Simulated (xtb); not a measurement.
# GFN1-xTB run of NbCl2OF (SMILES [O]=[Nb]([F])([Cl])[Cl]), part 2 of 2

xtb 6.7.1. Earlier steps stand in the parts before.

## (3) The distorted shape, same level

detailed.inp

```
$chrg 0
$spin 0
$end
```

geo.gen

```
5 C
 O Nb F Cl
   1  1     -0.61513100      0.45498300      2.00924200
   2  2     -0.59223100      0.50758300      0.33334200
   3  3      1.39540000     -1.22790000     -0.52930000
   4  4     -2.64153100     -0.14551700     -0.41315800
   5  4     -0.14683100      2.65108300     -0.29135800
```

The run is started by

```
xtb geo.gen --grad --gfn 1 --iterations 30 -I detailed.inp | tee xtb.out
```

The log of the run:

```text
* xtb version 6.7.1
   ID    Z sym.   atoms
    1    8 O      1
    2   41 Nb     2
    3    9 F      3
    4   17 Cl     4, 5

           -------------------------------------------------
          |                Calculation Setup                |
           -------------------------------------------------

          program call               : xtb geo.gen --grad --gfn 1 --iterations 30 -I detailed.inp
          coordinate file            : geo.gen
          omp threads                :                     1

molecular fragmentation (1/2 indicates fragments):
11112
# atoms in fragment 1/2:     4     1
 fragment masses (1/2) :      163.36       35.45
CMA distance (Bohr)    :   4.973
constraining FC (au)   :  0.0500

           -------------------------------------------------
          |                 G F N 1 - x T B                 |
           -------------------------------------------------

      * Hamiltonian:
        H0-scaling (s, p, d)           1.850000    2.250000    2.000000
        zeta-weighting                 0.000000
      * Dispersion:
        s8                             2.400000
        a1                             0.630000
        a2                             5.000000
        s9                             0.000000
      * Repulsion:
        kExp                           1.500000
        rExp                           1.000000
      * Coulomb:
        alpha                          2.000000
        third order                    atomic
        anisotropic                    false
      * Halogen bond correction:
        rad-scale                      1.300000
        damping                        0.440000

          ...................................................
          :                      SETUP                      :
          :.................................................:
          :  # basis functions                  38          :
          :  # atomic orbitals                  35          :
          :  # shells                           13          :
          :  # electrons                        32          :
          :  # halogen bonds                     2          :
          :  max. iterations                    30          :
          :  Hamiltonian                  GFN1-xTB          :
          :  restarted?                      false          :
          :  GBSA solvation                  false          :
          :  PC potential                    false          :
          :  electronic temp.          300.0000000     K    :
          :  accuracy                    1.0000000          :
          :  -> integral cutoff          0.2500000E+02      :
          :  -> integral neglect         0.1000000E-07      :
          :  -> SCF convergence          0.1000000E-05 Eh   :
          :  -> wf. convergence          0.2000000E-04 e    :
          :  Broyden damping             0.4000000          :
          :  net charge                          0          :
          :  unpaired electrons                  0          :
          ...................................................

 iter      E             dE          RMSdq      gap      omega  full diag
   1    -20.3109040 -0.203109E+02  0.662E+00    2.40       0.0  T
   2    -20.2557666  0.551374E-01  0.490E+00    0.40       1.0  T
   3    -20.3141425 -0.583758E-01  0.342E+00    2.40       1.0  T
   4    -20.3463184 -0.321759E-01  0.129E+00    1.47       1.0  T
   5    -20.3405919  0.572644E-02  0.176E+00    1.71       1.0  T
   6    -20.3478911 -0.729922E-02  0.130E+00    1.38       1.0  T
   7    -20.3562437 -0.835261E-02  0.319E-01    0.96       1.0  T
   8    -20.3564186 -0.174883E-03  0.219E-01    0.95       1.0  T
   9    -20.3565633 -0.144727E-03  0.143E-01    0.85       1.0  T
  10    -20.3566826 -0.119222E-03  0.337E-02    0.88       1.3  T
  11    -20.3566850 -0.244059E-05  0.262E-02    0.88       1.7  T
  12    -20.3566890 -0.400491E-05  0.487E-03    0.89       9.2  T
  13    -20.3566892 -0.144092E-06  0.165E-04    0.89     270.5  T
  14    -20.3566892 -0.111317E-09  0.115E-04    0.89     388.8  T

   *** convergence criteria satisfied after 14 iterations ***

         #    Occupation            Energy/Eh            Energy/eV
      -------------------------------------------------------------
         1        2.0000           -0.9613242             -26.1590
       ...           ...                  ...                  ...
        10        2.0000           -0.5123485             -13.9417
        11        2.0000           -0.5062608             -13.7761
        12        2.0000           -0.5038601             -13.7107
        13        2.0000           -0.4985514             -13.5663
        14        2.0000           -0.4530123             -12.3271
        15        2.0000           -0.4419569             -12.0263
        16        2.0000           -0.4417244             -12.0199 (HOMO)
        17                         -0.4091156             -11.1326 (LUMO)
        18                         -0.4008971             -10.9090
        19                         -0.3746291             -10.1942
        20                         -0.3430731              -9.3355
        21                         -0.3200039              -8.7077
       ...                                ...                  ...
        35                          0.3432097               9.3392
      -------------------------------------------------------------
                  HL-Gap            0.0326089 Eh            0.8873 eV
             Fermi-level           -0.4251454 Eh          -11.5688 eV

 SCC (total)                   0 d,  0 h,  0 min,  0.006 sec
 SCC setup                      ...        0 min,  0.000 sec (  1.292%)
 Dispersion                     ...        0 min,  0.000 sec (  0.562%)
 classical contributions        ...        0 min,  0.000 sec (  0.297%)
 integral evaluation            ...        0 min,  0.001 sec ( 23.766%)
 iterations                     ...        0 min,  0.002 sec ( 39.416%)
 molecular gradient             ...        0 min,  0.002 sec ( 32.800%)
 printout                       ...        0 min,  0.000 sec (  1.686%)

         :::::::::::::::::::::::::::::::::::::::::::::::::::::
         ::                     SUMMARY                     ::
         :::::::::::::::::::::::::::::::::::::::::::::::::::::
         :: total energy             -20.309442651496 Eh    ::
         :: gradient norm              0.061479246057 Eh/a0 ::
         :: HOMO-LUMO gap              0.887332090595 eV    ::
         ::.................................................::
         :: SCC energy               -20.356689157694 Eh    ::
         :: -> electrostatic           0.139151835166 Eh    ::
         :: repulsion energy           0.049357897251 Eh    ::
         :: dispersion energy         -0.002111391052 Eh    ::
         :: halogen bond corr.         0.000000000000 Eh    ::
         :: add. restraining           0.000000000000 Eh    ::
         :: total charge               0.000000001468 e     ::
         :::::::::::::::::::::::::::::::::::::::::::::::::::::

           -------------------------------------------------
          |                Property Printout                |
           -------------------------------------------------

    * Orbital Energies and Occupations

         #    Occupation            Energy/Eh            Energy/eV
      -------------------------------------------------------------
         1        2.0000           -0.9613242             -26.1590
       ...           ...                  ...                  ...
         4        2.0000           -0.7225124             -19.6606
         5        2.0000           -0.5390949             -14.6695
         6        2.0000           -0.5380350             -14.6407
         7        2.0000           -0.5361027             -14.5881
         8        2.0000           -0.5297498             -14.4152
         9        2.0000           -0.5123683             -13.9423
        10        2.0000           -0.5123485             -13.9417
        11        2.0000           -0.5062608             -13.7761
        12        2.0000           -0.5038601             -13.7107
        13        2.0000           -0.4985514             -13.5663
        14        2.0000           -0.4530123             -12.3271
        15        2.0000           -0.4419569             -12.0263
        16        2.0000           -0.4417244             -12.0199 (HOMO)
        17                         -0.4091156             -11.1326 (LUMO)
        18                         -0.4008971             -10.9090
        19                         -0.3746291             -10.1942
        20                         -0.3430731              -9.3355
        21                         -0.3200039              -8.7077
        22                         -0.0876031              -2.3838
        23                         -0.0791136              -2.1528
        24                         -0.0790121              -2.1500
        25                         -0.0788016              -2.1443
        26                         -0.0786946              -2.1414
        27                         -0.0780220              -2.1231
       ...                                ...                  ...
        35                          0.3432097               9.3392
      -------------------------------------------------------------
                  HL-Gap            0.0326089 Eh            0.8873 eV
             Fermi-level           -0.4251454 Eh          -11.5688 eV

  Mulliken/CM5 charges         n(s)   n(p)   n(d)
     1O    -0.55513 -0.84921   1.738  4.817  0.000
     2Nb    1.52687  2.01212   0.561  0.686  2.227
     3F    -0.47938 -0.49309   1.889  5.590  0.000
     4Cl   -0.24619 -0.33491   1.864  5.389 -0.007
     5Cl   -0.24617 -0.33491   1.864  5.389 -0.007

Wiberg/Mayer (AO) data.
largest (>0.10) Wiberg bond orders for each atom

 ---------------------------------------------------------------------------
     #   Z sym  total        # sym  WBO       # sym  WBO       # sym  WBO
 ---------------------------------------------------------------------------
     1   8 O    2.347 --     2 Nb   2.224
     2  41 Nb   5.432 --     1 O    2.224     5 Cl   1.196     4 Cl   1.196
                             3 F    0.815
     3   9 F    0.869 --     2 Nb   0.815
     4  17 Cl   1.295 --     2 Nb   1.196
     5  17 Cl   1.295 --     2 Nb   1.196
 ---------------------------------------------------------------------------

Topologies differ in total number of bonds
Writing topology from bond orders to xtbtopo.mol

 dipole moment from electron density (au)
     X       Y       Z
  -0.8699   0.8166  -0.9297  total (Debye):    3.845

           -------------------------------------------------
          | TOTAL ENERGY              -20.309442651496 Eh   |
          | GRADIENT NORM               0.061479246057 Eh/α |
          | HOMO-LUMO GAP               0.887332090595 eV   |
           -------------------------------------------------

------------------------------------------------------------------------
------------------------------------------------------------------------
 total:
 * wall-time:     0 d,  0 h,  0 min,  0.010 sec
 *  cpu-time:     0 d,  0 h,  0 min,  0.010 sec
 * ratio c/w:     1.000 speedup
 SCF:
 * wall-time:     0 d,  0 h,  0 min,  0.006 sec
 *  cpu-time:     0 d,  0 h,  0 min,  0.006 sec
 * ratio c/w:     0.999 speedup
```

Standard error:

```text
normal termination of xtb
```

Run time: 0.03 s. Hardware: 1 thread of AMD EPYC 9R45 (Zen 5), shared host.

## (4) Outcome

This closing draws on all 2 parts.

At GFN1-xTB:

| quantity | value |
| --- | --- |
| first shape: total energy | -20.38992 Eh |
| first shape: dipole moment | 3.06 D |
| first shape: HOMO energy | -13.19 eV |
| first shape: LUMO energy | -10.09 eV |
| first shape: HOMO–LUMO gap | 3.09 eV |
| first shape: dispersion energy | -5.63 kJ/mol |
| first shape: largest force on an atom | 1.404 eV/Å |
| distorted shape: total energy | -20.30944 Eh |
| distorted shape: dipole moment | 3.85 D |
| distorted shape: HOMO energy | -12.02 eV |
| distorted shape: LUMO energy | -11.13 eV |
| distorted shape: HOMO–LUMO gap | 0.89 eV |
| distorted shape: dispersion energy | -5.54 kJ/mol |
| distorted shape: largest force on an atom | 2.370 eV/Å |
| energy change with the Nb2–F3 bond stretched from 1.851 to 2.776 Å | 2.190 eV |

In words: With the Nb2–F3 bond stretched from 1.851 to 2.776 Å the energy rises by 2.19 eV (50 kcal/mol). The first shape isn't relaxed at this level, so the change isn't measured from a minimum. The largest force (first shape) is 1.40 eV/Å: the shape isn't a stationary point for this species at this level. Mulliken charges (first shape) run from -0.57 on O1 to +1.56 on Nb2. Mulliken charges (distorted shape) run from -0.56 on O1 to +1.53 on Nb2.
